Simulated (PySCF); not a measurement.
# C₃H₆B₂O: NMR shifts at several levels of theory

Aim: compute the NMR shifts of C₃H₆B₂O (`BOBC#CC`) at several levels, and see how far they spread and what each costs.

The runs use PySCF 2.14.0, with density-fitted response routines of our own; the level of theory stands in each step. All values are computed, except where a source is named. Atoms are numbered from 0 throughout.

### 1 The starting structure

12 atoms, charge 0, multiplicity 1; geometry from: GFN2-xTB. The atoms were then displaced at random by about 0.01 Å, so the start is not that level's minimum.

Bonds of the start (Å): B0–O1 1.31, O1–B2 1.32, B2–C3 1.48, C3–C4 1.24, C4–C5 1.45, B0–H6 1.20, B0–H7 1.16, B2–H8 1.16, C5–H9 1.09, C5–H10 1.08, C5–H11 1.10.

### 2 Geometry optimisation at PBE0-D3(BJ)/def2-SVP

Job settings and geometry (Å):

```
{"job": {"xc": "PBE0", "basis": "def2-SVP", "d3": "d3bj", "grid": 1, "shake": 0.01, "kind": "geom"}, "charge": 0, "multiplicity": 1}
B      3.039040     0.506920     0.718860
O      2.072370     0.000280    -0.000510
B      1.096350    -0.523930    -0.715650
C     -0.309740    -0.323090    -0.317060
C     -1.503280    -0.183930    -0.019830
C     -2.895850    -0.001580     0.343220
H      3.415530     1.617830     0.461230
H      3.502850    -0.075920     1.603770
H      1.383650    -1.155130    -1.646820
H     -3.428600    -0.951380     0.234230
H     -3.357470     0.738850    -0.293800
H     -2.975160     0.322800     1.388060
```

Run with:

```bash
$ OMP_NUM_THREADS=1 python probes_run.py task.json out
```

This one command runs all jobs of the session in turn.

The program printed:

```text
step   0  E = -242.38998531  max force = 0.063115
step   1  E = -242.39502561  max force = 0.013713
step   2  E = -242.39556049  max force = 0.006854
step   3  E = -242.39605531  max force = 0.011944
step   4  E = -242.39625449  max force = 0.003259
step   5  E = -242.39635225  max force = 0.001324
step   6  E = -242.39636032  max force = 0.000323
optimisation converged
```

Run time: 29 s. Hardware: 1 thread of Arm Neoverse V2, shared host; peak memory 0.45 GiB.

Along the way:

```
step  energy from step 0 (eV)  largest force component (eV/Å)
   0                   0.0000                          3.2455
   1                  -0.1372                          0.7052
   2                  -0.1517                          0.3524
   3                  -0.1652                          0.6142
   4                  -0.1706                          0.1676
   5                  -0.1733                          0.0681
   6                  -0.1735                          0.0166
```

Distances of close pairs at the start and the end, largest changes first:

```
  bond  before (Å)  after (Å)  change (Å)
 B0–H7       1.157      1.211      +0.054
 B2–H8       1.161      1.210      +0.049
 B2–C3       1.475      1.523      +0.048
 B0–O1       1.307      1.331      +0.024
 O1–B2       1.319      1.342      +0.023
C5–H10       1.080      1.102      +0.021
 C3–C4       1.238      1.220      -0.018
 B0–H6       1.201      1.211      +0.010
```

The final coordinates are the input of the step that follows.

```
                         at the end point                 value
  point group (found at 0.08 Å tolerance)                    C1
rotational constants (GHz, main isotopes)  14.805, 1.335, 1.248
                        dipole moment (D)                  2.08
```

### 3 NMR shieldings: PBE0/pcSseg-2

Job settings and geometry (Å):

```
{"job": {"kind": "nmr", "xc": "PBE0", "basis": "pcSseg-2", "pop": false}, "charge": 0, "multiplicity": 1}
B      3.108940     0.469836     0.597054
O      2.095686    -0.047141    -0.094645
B      1.055899    -0.564348    -0.766958
C     -0.370571    -0.321493    -0.292220
C     -1.527260    -0.150445     0.057082
C     -2.899806     0.060066     0.473283
H      3.511163     1.574165     0.306272
H      3.593967    -0.185616     1.492289
H      1.293532    -1.222559    -1.753941
H     -3.487240    -0.866953     0.382956
H     -3.380268     0.822083    -0.160846
H     -2.955703     0.404845     1.517414
```

Method: GIAO PBE0/pcSseg-2 NMR shielding, non-relativistic, gas phase.

The program printed:

```text
coarse grid: 10240 points
cycle   1  E = -242.5620039515  dE =  5.900e-01  |g| = 6.680e-01  |ddm| = 2.473e+00
cycle   2  E = -242.3964006830  dE =  1.656e-01  |g| = 1.132e+00  |ddm| = 1.451e+00
cycle   3  E = -242.6425033838  dE = -2.461e-01  |g| = 1.741e-01  |ddm| = 8.978e-01
cycle   4  E = -242.6487284780  dE = -6.225e-03  |g| = 7.540e-02  |ddm| = 2.262e-01
cycle   5  E = -242.6498219086  dE = -1.093e-03  |g| = 3.931e-02  |ddm| = 8.413e-02
cycle   6  E = -242.6501885351  dE = -3.666e-04  |g| = 3.360e-03  |ddm| = 4.474e-02
cycle   7  E = -242.6501912409  dE = -2.706e-06  |g| = 1.079e-03  |ddm| = 6.417e-03
final grid: 99480 points
cycle   8  E = -242.6557037422  dE = -9.262e-05  |g| = 6.741e-03  |ddm| = 7.535e-02
cycle   9  E = -242.6556934987  dE =  1.024e-05  |g| = 1.019e-02  |ddm| = 1.618e-02
cycle  10  E = -242.6557132575  dE = -1.976e-05  |g| = 1.606e-03  |ddm| = 6.865e-03
cycle  11  E = -242.6557138032  dE = -5.457e-07  |g| = 5.871e-04  |ddm| = 2.467e-03
cycle  12  E = -242.6557138719  dE = -6.874e-08  |g| = 2.682e-04  |ddm| = 7.012e-04
cycle  13  E = -242.6557138881  dE = -1.617e-08  |g| = 3.899e-05  |ddm| = 2.119e-04
cycle  14  E = -242.6557138886  dE = -4.585e-10  |g| = 4.566e-06  |ddm| = 5.499e-05
converged SCF energy = -242.6557138886

GIAO shielding tensors (ppm)
atom      isotropic    diamagn.    paramagn.     s11        s22        s33       span
  0 B       55.528     194.701    -139.174      8.572     53.803    104.208     95.637
  1 O       -1.484     406.986    -408.469   -139.691     50.984     84.256    223.947
  2 B       68.548     198.288    -129.739     33.018     66.517    106.110     73.091
  3 C       91.444     266.148    -174.703      0.118      4.386    269.829    269.712
  4 C       64.743     268.092    -203.349    -26.198     -0.644    221.071    247.269
  5 C      178.298     243.615     -65.317    169.525    170.800    194.568     25.044
  6 H       25.809      29.119      -3.310     25.305     25.722     26.401      1.096
  7 H       25.816      28.864      -3.048     25.298     25.704     26.447      1.150
  8 H       26.261      27.801      -1.540     24.236     25.619     28.927      4.690
  9 H       29.185      27.749       1.436     24.604     27.412     35.538     10.934
 10 H       29.195      28.533       0.662     24.745     27.361     35.479     10.734
 11 H       29.261      29.614      -0.353     24.469     27.538     35.777     11.307
```

Run time: 43 s. Hardware: 1 thread of Arm Neoverse V2, shared host; peak memory 1.2 GiB.

The references, computed at this level on geometries of the same kind, shield at (ppm): ¹H TMS 31.25, ¹³C TMS 184.1, ¹⁷O H2O 328.2, ¹¹B BF3·OEt2 99.1. Their shielding less the atom's gives the shift. The references are single molecules in the gas phase, so shifts against H2O, NH3, PH3, H3PO4 or CFCl3 are not on the usual liquid scales and can be off by tens of ppm. Atoms listed in one row are averaged.

```
       atoms                              environment  σ (ppm)  δ (ppm)
          C4                            alkyne carbon     64.7    119.4
          C3                            alkyne carbon     91.4     92.7
          C5                propargylic methyl carbon    178.3      5.8
      H6, H7          hydrogen on a boron bonded to O    25.81     5.43
          H8       hydrogen on a boron bonded to C, O    26.26     4.98
H9, H10, H11  hydrogen on a propargylic methyl carbon    29.21     2.03
          B0                   boron bonded to O, 2 H     55.5     43.5
          B2                  boron bonded to C, O, H     68.5     30.5
          O1                     oxygen bonded to 2 B     -1.5    329.6
```

### 4 Shielding tensors: mPW1PW91/pcSseg-2

The job, as its differences from that of step 3:

```diff
@@ -1,2 +1,2 @@
-{"job": {"kind": "nmr", "xc": "PBE0", "basis": "pcSseg-2", "pop": false}, "charge": 0, "multiplicity": 1}
+{"job": {"kind": "nmr", "xc": "mPW1PW91", "basis": "pcSseg-2", "pop": false}, "charge": 0, "multiplicity": 1}
 B      3.108940     0.469836     0.597054
```

Level: GIAO mPW1PW91/pcSseg-2 NMR shielding, non-relativistic, gas phase.

The program printed:

```text
coarse grid: 10240 points
cycle   1  E = -242.7962138976  dE =  5.909e-01  |g| = 6.861e-01  |ddm| = 2.428e+00
cycle   2  E = -242.6221567705  dE =  1.741e-01  |g| = 1.161e+00  |ddm| = 1.472e+00
cycle   3  E = -242.8802666358  dE = -2.581e-01  |g| = 1.769e-01  |ddm| = 8.970e-01
cycle   4  E = -242.8866523928  dE = -6.386e-03  |g| = 7.731e-02  |ddm| = 2.300e-01
cycle   5  E = -242.8877994450  dE = -1.147e-03  |g| = 4.053e-02  |ddm| = 8.724e-02
cycle   6  E = -242.8881902021  dE = -3.908e-04  |g| = 3.416e-03  |ddm| = 4.696e-02
cycle   7  E = -242.8881929948  dE = -2.793e-06  |g| = 1.115e-03  |ddm| = 6.496e-03
final grid: 99480 points
cycle   8  E = -242.8939186060  dE = -8.861e-05  |g| = 4.624e-03  |ddm| = 7.411e-02
cycle   9  E = -242.8939152059  dE =  3.400e-06  |g| = 6.478e-03  |ddm| = 1.212e-02
cycle  10  E = -242.8939232453  dE = -8.039e-06  |g| = 1.213e-03  |ddm| = 4.886e-03
cycle  11  E = -242.8939235331  dE = -2.878e-07  |g| = 4.806e-04  |ddm| = 1.848e-03
cycle  12  E = -242.8939235759  dE = -4.281e-08  |g| = 2.513e-04  |ddm| = 6.055e-04
cycle  13  E = -242.8939235902  dE = -1.426e-08  |g| = 3.413e-05  |ddm| = 2.056e-04
cycle  14  E = -242.8939235905  dE = -3.378e-10  |g| = 3.539e-06  |ddm| = 4.396e-05
converged SCF energy = -242.8939235905

GIAO shielding tensors (ppm)
atom      isotropic    diamagn.    paramagn.     s11        s22        s33       span
  0 B       55.858     194.749    -138.892      9.502     54.032    104.039     94.538
  1 O        1.187     407.409    -406.222   -135.224     53.023     85.763    220.987
  2 B       68.676     198.397    -129.722     33.464     66.687    105.876     72.412
  3 C       91.047     265.810    -174.763     -0.498      3.823    269.817    270.315
  4 C       64.351     267.210    -202.858    -26.947     -1.351    221.351    248.298
  5 C      177.442     244.348     -66.905    168.720    169.970    193.636     24.916
  6 H       25.897      29.165      -3.268     25.392     25.794     26.507      1.115
  7 H       25.904      28.912      -3.007     25.384     25.775     26.554      1.169
  8 H       26.339      27.863      -1.524     24.317     25.715     28.986      4.668
  9 H       29.233      27.839       1.394     24.676     27.470     35.552     10.876
 10 H       29.243      28.633       0.611     24.816     27.420     35.494     10.678
 11 H       29.309      29.710      -0.401     24.542     27.598     35.787     11.245
```

Run time: 43 s. Hardware: 1 thread of Arm Neoverse V2, shared host; peak memory 1.2 GiB.

In short: δ C4 119.2, C3 92.5, C5 6.1, B0 43.3, H6 5.39, H8 4.95 ppm (means over like atoms).

### 5 Nuclear shieldings: WP04/pcSseg-2

The job, as its differences from that of step 4:

```diff
@@ -1,2 +1,2 @@
-{"job": {"kind": "nmr", "xc": "mPW1PW91", "basis": "pcSseg-2", "pop": false}, "charge": 0, "multiplicity": 1}
+{"job": {"kind": "nmr", "xc": "WP04", "basis": "pcSseg-2", "pop": false}, "charge": 0, "multiplicity": 1}
 B      3.108940     0.469836     0.597054
```

Method: GIAO WP04/pcSseg-2 NMR shielding, non-relativistic, gas phase.

The program printed:

```text
coarse grid: 10240 points
cycle   1  E = -248.6740428628  dE =  5.344e-01  |g| = 1.046e+00  |ddm| = 2.991e+00
cycle   2  E = -248.0249000457  dE =  6.491e-01  |g| = 2.022e+00  |ddm| = 1.920e+00
cycle   3  E = -248.8419602796  dE = -8.171e-01  |g| = 3.712e-01  |ddm| = 1.279e+00
cycle   4  E = -248.8667973301  dE = -2.484e-02  |g| = 1.879e-01  |ddm| = 4.387e-01
cycle   5  E = -248.8715690782  dE = -4.772e-03  |g| = 1.350e-01  |ddm| = 2.404e-01
cycle   6  E = -248.8760102834  dE = -4.441e-03  |g| = 1.099e-02  |ddm| = 1.325e-01
cycle   7  E = -248.8760393378  dE = -2.905e-05  |g| = 3.552e-03  |ddm| = 1.903e-02
cycle   8  E = -248.8760423698  dE = -3.032e-06  |g| = 8.415e-04  |ddm| = 3.805e-03
final grid: 99480 points
cycle   9  E = -248.8906832570  dE = -1.669e-04  |g| = 6.673e-03  |ddm| = 9.754e-02
cycle  10  E = -248.8906778026  dE =  5.454e-06  |g| = 8.101e-03  |ddm| = 1.436e-02
cycle  11  E = -248.8906917856  dE = -1.398e-05  |g| = 3.123e-03  |ddm| = 7.123e-03
cycle  12  E = -248.8906940753  dE = -2.290e-06  |g| = 8.641e-04  |ddm| = 3.186e-03
cycle  13  E = -248.8906942338  dE = -1.585e-07  |g| = 3.595e-04  |ddm| = 9.878e-04
cycle  14  E = -248.8906942570  dE = -2.318e-08  |g| = 7.698e-05  |ddm| = 2.401e-04
cycle  15  E = -248.8906942582  dE = -1.283e-09  |g| = 1.146e-05  |ddm| = 1.008e-04
cycle  16  E = -248.8906942583  dE = -3.081e-11  |g| = 4.019e-06  |ddm| = 1.734e-05
converged SCF energy = -248.8906942583

GIAO shielding tensors (ppm)
atom      isotropic    diamagn.    paramagn.     s11        s22        s33       span
  0 B       52.753     192.977    -140.224      9.912     51.162     97.186     87.274
  1 O       28.744     397.713    -368.969    -86.243     72.982     99.493    185.736
  2 B       64.906     193.870    -128.964     31.905     63.873     98.941     67.036
  3 C       85.027     272.260    -187.233     -7.021     -3.767    265.868    272.889
  4 C       60.799     272.440    -211.641    -33.180     -8.380    223.959    257.139
  5 C      164.011     236.749     -72.739    155.334    156.229    180.469     25.135
  6 H       26.876      29.585      -2.709     26.322     26.628     27.676      1.354
  7 H       26.883      29.365      -2.482     26.313     26.611     27.724      1.410
  8 H       27.234      28.290      -1.056     25.232     26.806     29.664      4.432
  9 H       29.552      27.055       2.497     25.305     27.888     35.464     10.158
 10 H       29.565      27.745       1.821     25.444     27.844     35.409      9.965
 11 H       29.619      28.730       0.889     25.175     28.024     35.658     10.482
```

Wall time 39 s (1 thread of Arm Neoverse V2, shared host); peak memory 1.2 GiB.

This run: δ C4 111.3, C3 87.1, C5 8.1, B0 41.4, H6 4.73, H8 4.38 ppm (means over like atoms).

### 6 Shielding tensors: B97-2/pcSseg-2

The job, as its differences from that of step 5:

```diff
@@ -1,2 +1,2 @@
-{"job": {"kind": "nmr", "xc": "WP04", "basis": "pcSseg-2", "pop": false}, "charge": 0, "multiplicity": 1}
+{"job": {"kind": "nmr", "xc": "B97-2", "basis": "pcSseg-2", "pop": false}, "charge": 0, "multiplicity": 1}
 B      3.108940     0.469836     0.597054
```

With the program's defaults for keys left out, this is: GIAO B97-2/pcSseg-2 NMR shielding, non-relativistic, gas phase.

The program printed:

```text
coarse grid: 10240 points
cycle   1  E = -242.7701116373  dE =  5.690e-01  |g| = 7.038e-01  |ddm| = 2.446e+00
cycle   2  E = -242.5625242297  dE =  2.076e-01  |g| = 1.230e+00  |ddm| = 1.546e+00
cycle   3  E = -242.8573074830  dE = -2.948e-01  |g| = 1.939e-01  |ddm| = 9.668e-01
cycle   4  E = -242.8649900970  dE = -7.683e-03  |g| = 8.732e-02  |ddm| = 2.467e-01
cycle   5  E = -242.8664735345  dE = -1.483e-03  |g| = 4.544e-02  |ddm| = 9.620e-02
cycle   6  E = -242.8669701405  dE = -4.966e-04  |g| = 4.073e-03  |ddm| = 5.217e-02
cycle   7  E = -242.8669741769  dE = -4.036e-06  |g| = 1.368e-03  |ddm| = 7.570e-03
final grid: 99480 points
cycle   8  E = -242.8722742420  dE = -1.149e-04  |g| = 3.646e-03  |ddm| = 1.395e-01
cycle   9  E = -242.8722722050  dE =  2.037e-06  |g| = 5.244e-03  |ddm| = 7.630e-03
cycle  10  E = -242.8722769805  dE = -4.776e-06  |g| = 7.468e-04  |ddm| = 2.918e-03
cycle  11  E = -242.8722771018  dE = -1.213e-07  |g| = 1.797e-04  |ddm| = 1.227e-03
cycle  12  E = -242.8722771082  dE = -6.383e-09  |g| = 7.682e-05  |ddm| = 2.903e-04
cycle  13  E = -242.8722771096  dE = -1.369e-09  |g| = 2.623e-05  |ddm| = 7.726e-05
cycle  14  E = -242.8722771097  dE = -1.739e-10  |g| = 4.412e-06  |ddm| = 3.066e-05
converged SCF energy = -242.8722771097

GIAO shielding tensors (ppm)
atom      isotropic    diamagn.    paramagn.     s11        s22        s33       span
  0 B       58.779     195.026    -136.246     15.188     56.882    104.269     89.081
  1 O       12.081     407.726    -395.645   -118.500     61.553     93.190    211.690
  2 B       71.035     198.930    -127.895     37.690     69.325    106.091     68.401
  3 C       93.457     265.869    -172.412      3.646      8.225    268.502    264.856
  4 C       67.766     268.613    -200.847    -22.595      2.567    223.327    245.922
  5 C      177.027     244.676     -67.649    168.382    169.513    193.186     24.804
  6 H       26.044      29.223      -3.179     25.504     25.945     26.683      1.179
  7 H       26.051      28.951      -2.900     25.495     25.927     26.731      1.235
  8 H       26.470      27.839      -1.369     24.419     25.873     29.118      4.699
  9 H       29.284      27.706       1.578     24.756     27.544     35.552     10.796
 10 H       29.293      28.595       0.698     24.895     27.496     35.490     10.595
 11 H       29.358      29.791      -0.433     24.623     27.672     35.779     11.156
```

Run time: 37 s. Hardware: 1 thread of Arm Neoverse V2, shared host; peak memory 1.2 GiB.

This run: δ C4 115.7, C3 90.0, C5 6.4, B0 41.3, H6 5.31, H8 4.89 ppm (means over like atoms).

### 7 NMR shieldings: BHandHLYP/pcSseg-2

The job, as its differences from that of step 6:

```diff
@@ -1,2 +1,2 @@
-{"job": {"kind": "nmr", "xc": "B97-2", "basis": "pcSseg-2", "pop": false}, "charge": 0, "multiplicity": 1}
+{"job": {"kind": "nmr", "xc": "BHandHLYP", "basis": "pcSseg-2", "pop": false}, "charge": 0, "multiplicity": 1}
 B      3.108940     0.469836     0.597054
```

Method: GIAO BHandHLYP/pcSseg-2 NMR shielding, non-relativistic, gas phase.

The program printed:

```text
coarse grid: 10240 points
cycle   1  E = -242.7398045214  dE =  7.150e-01  |g| = 6.295e-01  |ddm| = 2.437e+00
cycle   2  E = -242.7105092160  dE =  2.930e-02  |g| = 7.751e-01  |ddm| = 1.185e+00
cycle   3  E = -242.8195635401  dE = -1.091e-01  |g| = 9.211e-02  |ddm| = 6.332e-01
cycle   4  E = -242.8209600266  dE = -1.396e-03  |g| = 5.649e-02  |ddm| = 1.554e-01
cycle   5  E = -242.8217050176  dE = -7.450e-04  |g| = 1.764e-02  |ddm| = 6.968e-02
cycle   6  E = -242.8217778046  dE = -7.279e-05  |g| = 1.947e-03  |ddm| = 2.320e-02
cycle   7  E = -242.8217790769  dE = -1.272e-06  |g| = 5.387e-04  |ddm| = 6.357e-03
final grid: 99480 points
cycle   8  E = -242.8298087885  dE = -3.899e-05  |g| = 2.129e-03  |ddm| = 4.558e-02
cycle   9  E = -242.8298092150  dE = -4.266e-07  |g| = 1.529e-03  |ddm| = 6.026e-03
cycle  10  E = -242.8298097137  dE = -4.986e-07  |g| = 4.206e-04  |ddm| = 2.439e-03
cycle  11  E = -242.8298097393  dE = -2.565e-08  |g| = 2.271e-04  |ddm| = 5.316e-04
cycle  12  E = -242.8298097516  dE = -1.224e-08  |g| = 4.885e-05  |ddm| = 3.097e-04
cycle  13  E = -242.8298097522  dE = -6.246e-10  |g| = 1.615e-05  |ddm| = 4.595e-05
converged SCF energy = -242.8298097522

GIAO shielding tensors (ppm)
atom      isotropic    diamagn.    paramagn.     s11        s22        s33       span
  0 B       59.564     192.200    -132.636     13.764     58.811    106.116     92.352
  1 O       23.934     409.808    -385.873   -111.218     73.907    109.113    220.330
  2 B       71.372     196.256    -124.884     36.158     70.099    107.858     71.700
  3 C       93.965     263.191    -169.225     -1.051      6.972    275.974    277.026
  4 C       65.108     265.847    -200.740    -28.353     -1.055    224.731    253.084
  5 C      179.270     240.131     -60.861    171.603    172.646    193.560     21.957
  6 H       26.265      29.067      -2.802     25.577     26.172     27.045      1.469
  7 H       26.272      28.817      -2.545     25.567     26.155     27.095      1.528
  8 H       26.679      27.866      -1.188     24.477     26.209     29.350      4.873
  9 H       29.386      28.377       1.009     24.764     27.611     35.782     11.018
 10 H       29.397      28.978       0.419     24.909     27.559     35.724     10.815
 11 H       29.466      29.896      -0.430     24.624     27.741     36.034     11.410
```

Wall time 37 s (1 thread of Arm Neoverse V2, shared host); peak memory 1.2 GiB.

This run: δ C4 119.2, C3 90.3, C5 5.0, B0 44.0, H6 5.18, H8 4.77 ppm (means over like atoms).

### 8 Nuclear shieldings: CAM-B3LYP/pcSseg-2

The job, as its differences from that of step 7:

```diff
@@ -1,2 +1,2 @@
-{"job": {"kind": "nmr", "xc": "BHandHLYP", "basis": "pcSseg-2", "pop": false}, "charge": 0, "multiplicity": 1}
+{"job": {"kind": "nmr", "xc": "CAM-B3LYP", "basis": "pcSseg-2", "pop": false}, "charge": 0, "multiplicity": 1}
 B      3.108940     0.469836     0.597054
```

Method: GIAO CAM-B3LYP/pcSseg-2 NMR shielding, non-relativistic, gas phase.

The program printed:

```text
coarse grid: 10240 points
cycle   1  E = -242.7343754415  dE =  6.963e-01  |g| = 6.947e-01  |ddm| = 2.409e+00
cycle   2  E = -242.6605934155  dE =  7.378e-02  |g| = 9.722e-01  |ddm| = 1.161e+00
cycle   3  E = -242.8269959875  dE = -1.664e-01  |g| = 9.630e-02  |ddm| = 6.787e-01
cycle   4  E = -242.8287889569  dE = -1.793e-03  |g| = 4.827e-02  |ddm| = 1.672e-01
cycle   5  E = -242.8292866693  dE = -4.977e-04  |g| = 2.153e-02  |ddm| = 6.571e-02
cycle   6  E = -242.8293897326  dE = -1.031e-04  |g| = 2.553e-03  |ddm| = 2.442e-02
cycle   7  E = -242.8293916355  dE = -1.903e-06  |g| = 6.431e-04  |ddm| = 6.692e-03
final grid: 99480 points
cycle   8  E = -242.8402562058  dE = -6.754e-05  |g| = 2.818e-03  |ddm| = 4.760e-02
cycle   9  E = -242.8402568024  dE = -5.966e-07  |g| = 2.193e-03  |ddm| = 7.096e-03
cycle  10  E = -242.8402577706  dE = -9.683e-07  |g| = 5.663e-04  |ddm| = 2.787e-03
cycle  11  E = -242.8402578109  dE = -4.029e-08  |g| = 2.725e-04  |ddm| = 5.612e-04
cycle  12  E = -242.8402578263  dE = -1.541e-08  |g| = 4.765e-05  |ddm| = 3.373e-04
cycle  13  E = -242.8402578268  dE = -4.974e-10  |g| = 2.016e-05  |ddm| = 5.869e-05
converged SCF energy = -242.8402578268

GIAO shielding tensors (ppm)
atom      isotropic    diamagn.    paramagn.     s11        s22        s33       span
  0 B       52.854     191.981    -139.127      2.907     51.554    104.100    101.193
  1 O        1.821     404.417    -402.596   -139.323     53.415     91.370    230.693
  2 B       65.600     195.081    -129.482     27.625     63.449    105.724     78.099
  3 C       90.499     263.857    -173.358     -4.361      2.009    273.850    278.211
  4 C       62.038     265.775    -203.737    -31.508     -4.951    222.572    254.079
  5 C      178.163     236.593     -58.430    170.052    171.137    193.301     23.250
  6 H       25.963      29.029      -3.066     25.404     25.859     26.626      1.222
  7 H       25.970      28.823      -2.853     25.397     25.842     26.673      1.276
  8 H       26.408      28.132      -1.724     24.373     25.815     29.036      4.663
  9 H       29.317      28.346       0.971     24.762     27.587     35.603     10.840
 10 H       29.327      28.674       0.653     24.904     27.535     35.544     10.640
 11 H       29.396      29.280       0.115     24.624     27.710     35.854     11.230
```

Wall time 53 s (1 thread of Arm Neoverse V2, shared host); peak memory 1.4 GiB.

In short: δ C4 120.5, C3 92.1, C5 4.4, B0 45.0, H6 5.37, H8 4.93 ppm (means over like atoms).

[end of part 1 of 2]
